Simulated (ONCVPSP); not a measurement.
# Germanium: generating and testing an ONCV potential

Aim: build the potential from the settings below, then test how well it stands in for the atom: other configurations, scattering, ghost states and the plane-wave cutoff that it needs.

Program: ONCVPSP 4.0.1.1 (patched build). Reference atom: LDA (Perdew-Wang 92), scalar-relativistic, spherical and spin-unpolarised. All values are calculated.

## (1) The design

Typed settings, in words:

```
element                 : germanium (Ge, Z = 32)
type                    : optimised norm-conserving Vanderbilt (ONCV)
frozen core             : [Ne]
valence charge          : 22
reference configuration : 3s2 3p6 3d10 4s2 4p2
partial waves           : 3s+4s: rc 0.85 bohr, ncon 5, nbas 8, qcut 17 1/bohr, 2 projectors; 3p+4p: rc 0.95 bohr, ncon 5, nbas 9, qcut 11.3 1/bohr, 3 projectors, debl 0.6 Ha; 3d: rc 1.15 bohr, ncon 4, nbas 8, qcut 11.2 1/bohr, 1 projector; f scattering state at 0.41 Ha: rc 1.15 bohr, ncon 4, nbas 8, qcut 10.3 1/bohr, 1 projector
local potential         : polynomial inside 0.55 bohr (lpopt 1, dvloc0 6 Ha)
core correction         : not asked for
```

An earlier all-electron run gives the scale for the radii.

All-electron outer shells of the reference configuration (LDA (PZ), scalar-relativistic, ld1.x):

```tsv
shell	level (eV)	outermost node (bohr)	outermost maximum (bohr)
2s	-1369.45	0.06	0.18
2p	-1198.06	–	0.14
3s	-167.73	0.26	0.54
3p	-115.38	0.23	0.54
3d	-29.55	–	0.50
4s	-11.95	0.77	1.73
4p	-4.05	0.82	2.19
```

## (2) Generation

File Ge.dat:

```
# ATOM AND REFERENCE CONFIGURATION
# atsym  z   nc   nv     iexc    psfile
  Ge 32.00    3    5  -001012      upf
#
#   n    l    f
    1    0    2.00
    2    0    2.00
    2    1    6.00
    3    0    2.00
    3    1    6.00
    3    2   10.00
    4    0    2.00
    4    1    2.00
#
# PSEUDOPOTENTIAL AND OPTIMIZATION
# lmax
    3
#
#   l,   rc,      ep,       ncon, nbas, qcut
    0    0.85    0.00    5    8   17.00
    1    0.95    0.00    5    9   11.30
    2    1.15    0.00    4    8   11.20
    3    1.15    0.41    4    8   10.30
#
# LOCAL POTENTIAL
# lloc, lpopt,  rc(5),   dvloc0
    4    1    0.55    6.00
#
# VANDERBILT-KLEINMAN-BYLANDER PROJECTORs
# l, nproj, debl
    0    2    3.30
    1    3    0.60
    2    1    3.50
    3    1    2.90
#
# MODEL CORE CHARGE
# icmod, fcfact, rcfact
    0    0.00    0.00
#
# LOG DERIVATIVE ANALYSIS
# epsh1, epsh2, depsh
   -8.00    5.00    0.04
#
# OUTPUT GRID
# rlmax, drl
    6.00    0.01
#
# TEST CONFIGURATIONS
# ncnf
    4
# nvcnf
#   n    l    f
    5
    3    0    2.00
    3    1    6.00
    3    2   10.00
    4    0    2.00
    4    1    1.00
#
    5
    3    0    2.00
    3    1    6.00
    3    2   10.00
    4    0    2.00
    4    1    0.00
#
    5
    3    0    2.00
    3    1    6.00
    3    2   10.00
    4    0    1.00
    4    1    0.00
#
    5
    3    0    1.00
    3    1    6.00
    3    2   10.00
    4    0    2.00
    4    1    2.00
#
```

Command:

```bash
$ oncvpsp.x < Ge.dat > Ge.out
```

The output, Ge.out (without the consistency checks and plot data):

```text
ONCVPSP  (Optimized Norm-Conservinng Vanderbilt PSeudopotential)
scalar-relativistic version 4.0.1.1, modified

#   n    l    f        energy (Ha)
    1    0    2.00    -4.0208007E+02
    2    0    2.00    -5.0326278E+01
    2    1    6.00    -4.4027711E+01
    3    0    2.00    -6.1642947E+00
    3    1    6.00    -4.2403417E+00
    3    2   10.00    -1.0862891E+00
    4    0    2.00    -4.3899520E-01
    4    1    2.00    -1.4871438E-01

Reference configufation results
  iterations    27
  all-electron total energy (Ha)   -2.09589946D+03

Begin loop to  construct optimized pseudo wave functions
and semi-local pseudopoentials for all angular momenta

Calculating optimized projector #   1

 for l=   0

    Fraction of norm inside rc  0.841640
    Optimizing pswf for qcut=  16.98 a_B^-1,  ecut= 144.18 Ha
    Residual kinetic energy error=  3.39D-06 Ha

    Energy error per electron        Cutoff
         Ha          eV             Ha
         0.01000     0.27211       86.92
         0.00100     0.02721      107.36
         0.00010     0.00272      123.49
         0.00001     0.00027      136.74

Calculating optimized projector #   2

 for l=   0

    Fraction of norm inside rc  0.037386
    Optimizing pswf for qcut=  16.98 a_B^-1,  ecut= 144.18 Ha
    Residual kinetic energy error=  5.41D-07 Ha

    Energy error per electron        Cutoff
         Ha          eV             Ha
         0.01000     0.27211       65.65
         0.00100     0.02721       91.03
         0.00010     0.00272      111.51
         0.00001     0.00027      127.60

   Wellstate for l =  1  n =  5
     eigenvalue =   0.4513
     asymptotic potential =   0.9513
     half-point radius =  5.7525

Calculating optimized projector #   1

 for l=   1

    Fraction of norm inside rc  0.876900
    Optimizing pswf for qcut=  11.29 a_B^-1,  ecut=  63.74 Ha
    Residual kinetic energy error=  1.66D-04 Ha

    Energy error per electron        Cutoff
         Ha          eV             Ha
         0.01000     0.27211       46.36
         0.00100     0.02721       56.35
         0.00010     0.00272       66.93
         0.00001     0.00027      158.16

Calculating optimized projector #   2

 for l=   1

    Fraction of norm inside rc  0.021760
    Optimizing pswf for qcut=  11.29 a_B^-1,  ecut=  63.74 Ha
    Residual kinetic energy error=  1.43D-05 Ha

    Energy error per electron        Cutoff
         Ha          eV             Ha
         0.01000     0.27211       31.82
         0.00100     0.02721       45.37
         0.00010     0.00272       55.77
         0.00001     0.00027       65.50

Calculating optimized projector #   3

 for l=   1

    Fraction of norm inside rc  0.016270
    Optimizing pswf for qcut=  11.29 a_B^-1,  ecut=  63.74 Ha
    Residual kinetic energy error=  1.21D-05 Ha

    Energy error per electron        Cutoff
         Ha          eV             Ha
         0.01000     0.27211       30.57
         0.00100     0.02721       44.09
         0.00010     0.00272       55.06
         0.00001     0.00027       64.82

Calculating optimized projector #   1

 for l=   2

    Fraction of norm inside rc  0.867665
    Optimizing pswf for qcut=  11.21 a_B^-1,  ecut=  62.83 Ha
    Residual kinetic energy error=  1.35D-03 Ha

    Energy error per electron        Cutoff
         Ha          eV             Ha
         0.01000     0.27211       54.81
         0.00100     0.02721       65.92
         0.00010     0.00272      174.50
         0.00001     0.00027      238.25

   Wellstate for l =  3  n =  4
     eigenvalue =   0.4100
     asymptotic potential =   0.9100
     half-point radius =  7.7104

Calculating optimized projector #   1

 for l=   3

    Fraction of norm inside rc  0.000256
    Optimizing pswf for qcut=  10.30 a_B^-1,  ecut=  53.08 Ha
    Residual kinetic energy error=  7.79D-08 Ha

    Energy error per electron        Cutoff
         Ha          eV             Ha
         0.01000     0.27211        1.45
         0.00100     0.02721        3.94
         0.00010     0.00272       12.19
         0.00001     0.00027       27.04

Construct Vanderbilt / Kleinmman-Bylander projectors

B matrix Hermiticity error, ll=   0
   1   2    1.0787E-03

  Orthonormal projector coefficients  3.9499E+01  2.8498E+00

B matrix Hermiticity error, ll=   1
   1   2    4.9547E-04
   1   3   -4.9734E-04
   2   3    1.4248E-05

  Orthonormal projector coefficients  3.8006E+02  1.0559E+01  2.0435E+00

Pseudoatom total energy -283.803471

Diagnostic tests using Vanderbilt-Kleinman-Bylander pseudopotentials
  1 or more projectors used as specified by nproj input data

   l    rcore       rmatch      e in        delta e   norm test  slope test

   0   0.8510183   0.8768570  -6.1642947   0.0000014   1.0002994   1.0003258
   0   0.8510183   0.8768570  -0.4389952   0.0000336   1.0001732   1.0001311

   1   0.9534557   0.9824047  -4.2403417   0.0000133   1.0002653   1.0002979
   1   0.9534557   0.9824047  -0.1487144   0.0000176   1.0001739   1.0001300
   1   0.9534557   0.9824047   0.4512856   0.0001895   1.0005912   1.0005912

   2   1.1546115   1.1896681  -1.0862891  -0.0000114   0.9999909   1.0000147

   3   1.1546115   1.1896681   0.4100000   0.0000964   1.0000044   1.0000044

 Testing for bound ghosts
   n   l    E NL Schr. Eq   E Basis Diag.   E Cutoff

   1   0       -6.164293       -6.164220    363.17
   2   0       -0.438962        0.050367    363.17

   2   1       -4.240328       -4.240262    551.01
   3   1       -0.148697        0.345278    551.01

   3   2       -1.086301       -1.085564    194.14

 Testing for highly-localized positive-energy ghosts
       l    <radius>/rc     E Basis Diag.   E Cutoff

       1        0.326909      674.797146    551.01  WARNING - GHOST(+)

Test configuration 0

   n   l     f        eae           eps        diff
   1   0  2.0000 -402.08006791
   2   0  2.0000  -50.32627815
   2   1  6.0000  -44.02771123
   3   0  2.0000   -6.16429471   -6.16429330    1.40D-06
   3   1  6.0000   -4.24034169   -4.24032835    1.33D-05
   3   2 10.0000   -1.08628908   -1.08630053   -1.14D-05
   4   0  2.0000   -0.43899520   -0.43896158    3.36D-05
   4   1  2.0000   -0.14871438   -0.14869676    1.76D-05

    Total energies and differences
      AE_ref= -2.09589946D+03  AE_tst= -2.09589946D+03  dif=  0.00D+00
      PS_ref= -2.83803471D+02  PS_tst= -2.83803471D+02  dif=  2.22D-12
      PSP excitation error= -2.22D-12

Test configuration 1

   n   l     f        eae           eps        diff
   1   0  2.0000 -402.41701054
   2   0  2.0000  -50.66024650
   2   1  6.0000  -44.36208384
   3   0  2.0000   -6.49803710   -6.49828775   -2.51D-04
   3   1  6.0000   -4.57407500   -4.57429972   -2.25D-04
   3   2 10.0000   -1.41913436   -1.41933867   -2.04D-04
   4   0  2.0000   -0.74021131   -0.74016122    5.01D-05
   4   1  1.0000   -0.42146137   -0.42143102    3.04D-05

    Total energies and differences
      AE_ref= -2.09589946D+03  AE_tst= -2.09561905D+03  dif=  2.80D-01
      PS_ref= -2.83803471D+02  PS_tst= -2.83523045D+02  dif=  2.80D-01
      PSP excitation error= -1.32D-05

Test configuration 2

   n   l     f        eae           eps        diff
   1   0  2.0000 -402.82842097
   2   0  2.0000  -51.06508515
   2   1  6.0000  -44.76777488
   3   0  2.0000   -6.90192104   -6.90279584   -8.75D-04
   3   1  6.0000   -4.97785661   -4.97867939   -8.23D-04
   3   2 10.0000   -1.82088312   -1.82153713   -6.54D-04
   4   0  2.0000   -1.08894223   -1.08888168    6.05D-05

    Total energies and differences
      AE_ref= -2.09589946D+03  AE_tst= -2.09504172D+03  dif=  8.58D-01
      PS_ref= -2.83803471D+02  PS_tst= -2.82945671D+02  dif=  8.58D-01
      PSP excitation error= -6.14D-05

Test configuration 3

   n   l     f        eae           eps        diff
   1   0  2.0000 -403.35892087
   2   0  2.0000  -51.58296644
   2   1  6.0000  -45.28677520
   3   0  2.0000   -7.41979906   -7.42199966   -2.20D-03
   3   1  6.0000   -5.49515852   -5.49729092   -2.13D-03
   3   2 10.0000   -2.33293259   -2.33492403   -1.99D-03
   4   0  1.0000   -1.50292907   -1.50284301    8.61D-05

    Total energies and differences
      AE_ref= -2.09589946D+03  AE_tst= -2.09374760D+03  dif=  2.15D+00
      PS_ref= -2.83803471D+02  PS_tst= -2.81651478D+02  dif=  2.15D+00
      PSP excitation error= -1.28D-04

Test configuration 4

   n   l     f        eae           eps        diff
   1   0  2.0000 -403.06781404
   2   0  2.0000  -51.19978123
   2   1  6.0000  -44.91111085
   3   0  1.0000   -6.94653823   -6.97007166   -2.35D-02
   3   1  6.0000   -5.01374501   -5.03713884   -2.34D-02
   3   2 10.0000   -1.82871701   -1.83196984   -3.25D-03
   4   0  2.0000   -0.84723843   -0.84795225   -7.14D-04
   4   1  2.0000   -0.49267711   -0.49317086   -4.94D-04

    Total energies and differences
      AE_ref= -2.09589946D+03  AE_tst= -2.08935614D+03  dif=  6.54D+00
      PS_ref= -2.83803471D+02  PS_tst= -2.77247020D+02  dif=  6.56D+00
      PSP excitation error= -1.31D-02
```

It took 4.8 s on 1 thread of Neoverse-V2, shared host.

All-electron and pseudo partial waves u(r) = r·R(r), from the program's wave files:

| r (bohr) | 3d AE | 3d PS |
| --- | --- | --- |
| 0.057 | 0.0467 | 0.0045 |
| 0.115 | 0.2216 | 0.0350 |
| 0.172 | 0.4568 | 0.1103 |
| 0.230 | 0.6912 | 0.2416 |
| 0.288 | 0.8826 | 0.4237 |
| 0.345 | 1.0175 | 0.6338 |
| 0.402 | 1.1014 | 0.8493 |
| 0.460 | 1.1427 | 1.0461 |
| 0.518 | 1.1493 | 1.1962 |
| 0.575 | 1.1313 | 1.2845 |
| 0.632 | 1.0966 | 1.3103 |
| 0.690 | 1.0500 | 1.2780 |
| 0.747 | 0.9977 | 1.2017 |
| 0.805 | 0.9408 | 1.0961 |
| 0.862 | 0.8837 | 0.9840 |
| 0.920 | 0.8258 | 0.8777 |
| 0.977 | 0.7702 | 0.7904 |
| 1.035 | 0.7157 | 0.7204 |
| 1.092 | 0.6645 | 0.6649 |
| 1.150 | 0.6151 | 0.6151 |
| 1.208 | 0.5687 | 0.5687 |
| 1.265 | 0.5259 | 0.5259 |
| 1.322 | 0.4858 | 0.4858 |
| 1.380 | 0.4479 | 0.4479 |
| 1.438 | 0.4126 | 0.4126 |
| 1.495 | 0.3804 | 0.3804 |

## (3) The configuration tests of the same run

Excitation and ionisation energies from 3s2 3p6 3d10 4s2 4p2, with the error of the potential.

| valence configuration | charge | ΔE all-electron (eV) | error AE − PS (meV) |
| --- | --- | --- | --- |
| 3s2 3p6 3d10 4s2 4p1 | +1 | 7.630 | -0.4 |
| 3s2 3p6 3d10 4s2 4p0 | +2 | 23.340 | -1.7 |
| 3s2 3p6 3d10 4s1 4p0 | +3 | 58.555 | -3.5 |
| 3s1 3p6 3d10 4s2 4p2 | +1 | 178.054 | -356 |

## (4) Logarithmic derivatives

Taken from the files of the generation run. The phase is arctan(r·R′/R) of the radial function R, unwrapped, with energies in Ha. A pole is an energy at which the radial function vanishes at the test radius. The pseudo phase is shifted by a multiple of π to meet the all-electron one at the reference energy. Levels narrower than the energy grid can be missing from the poles. The last column is the largest difference on the grid between −0.5 and +0.5 Ha.

| channel | radius (bohr) | reference (Ha) | poles AE | poles PS | window around the reference with phases within 0.05 rad (Ha) | largest difference near zero (rad) |
| --- | --- | --- | --- | --- | --- | --- |
| s | 0.86 | -0.44 | -2.96 | -2.96 | the whole range | 0.000 |
| p | 0.96 | -0.15 | -2.40 | -2.40 | the whole range | 0.000 |
| d | 1.17 | -1.09 | -0.27 | -0.23 | below 1.3 | 0.019 |
| f | 1.17 | 0.41 | none | none | the whole range | 0.000 |

Phases (rad) along the scan:

| E (Ha) | d AE | d PS | p AE | p PS |
| --- | --- | --- | --- | --- |
| -7.96 | 1.289 | 1.290 | 0.901 | 0.902 |
| -7.24 | 1.269 | 1.271 | 0.710 | 0.710 |
| -6.52 | 1.245 | 1.247 | 0.345 | 0.345 |
| -5.80 | 1.214 | 1.217 | -0.285 | -0.285 |
| -5.08 | 1.172 | 1.177 | -0.883 | -0.883 |
| -4.36 | 1.112 | 1.119 | -1.217 | -1.217 |
| -3.64 | 1.015 | 1.025 | -1.399 | -1.399 |
| -2.92 | 0.826 | 0.843 | -1.512 | -1.512 |
| -2.20 | 0.321 | 0.349 | -1.591 | -1.591 |
| -1.48 | -0.796 | -0.791 | -1.654 | -1.654 |
| -0.76 | -1.393 | -1.391 | -1.709 | -1.709 |
| -0.04 | -1.630 | -1.618 | -1.760 | -1.760 |
| 0.68 | -1.779 | -1.751 | -1.813 | -1.813 |
| 1.40 | -1.917 | -1.861 | -1.870 | -1.870 |
| 2.12 | -2.090 | -1.978 | -1.937 | -1.937 |
| 2.84 | -2.360 | -2.128 | -2.020 | -2.020 |
| 3.56 | -2.834 | -2.348 | -2.130 | -2.130 |
| 4.28 | -3.475 | -2.696 | -2.284 | -2.284 |
| 5.00 | -3.948 | -3.188 | -2.510 | -2.510 |

## (5) Plane-wave cutoff and ghosts

Read off the output, the cutoffs (Ha) at which the residual kinetic energy of the hardest occupied pseudo-wave falls to 1 and 0.1 mHa per electron: 107 Ha and 174 Ha.

The program's own ghost test: no bound ghost flagged; GHOST(+) flagged for p at 18362.2 eV.

Cutoff (Ha) at which the first wave of each channel reaches a given error (Ha per electron):

| error | s | p | d | f |
| --- | --- | --- | --- | --- |
| 1.0e-02 | 86.9 | 46.4 | 54.8 | 1.4 |
| 3.2e-03 | 98.4 | 51.5 | 59.1 | 2.3 |
| 1.0e-03 | 107.4 | 56.3 | 65.9 | 3.9 |
| 3.2e-04 | 115.9 | 61.4 | 144.7 | 7.0 |
| 1.0e-04 | 123.5 | 66.9 | 174.5 | 12.2 |
| 3.2e-05 | 130.3 | 97.5 | 189.8 | 19.3 |
| 1.0e-05 | 136.7 | 158.2 | 238.3 | 27.0 |

## (6) Summary of results

| quantity | value |
| --- | --- |
| cutoffs for 1 and 0.1 mHa per electron, occupied waves | 107 Ha and 174 Ha |
| bound ghosts | none found |
| GHOST(+) flags | none at low energy (1 near or above the test basis's cutoff) |
| largest test error (AE − PS) | -356 meV, for 3s1 3p6 3d10 4s2 4p2 |
| largest phase difference near zero energy, channels read | 0.019 rad |

What this shows: By total energies transferability is fair for so large an energy: the largest error is 356 meV on 178.1 eV, for 3s1 3p6 3d10 4s2 4p2. That test lies far up in energy; among those under 40 eV, nearer to bonding, the largest error is 1.7 meV. The potential is very hard: the looser tolerance needs 107 Ha. At the looser tolerance the 3s wave is the slowest; 4s needs 91 Ha. The program's ghost test flags no bound state. Near zero energy the phases of the channels with partial waves agree within 0.019 rad.
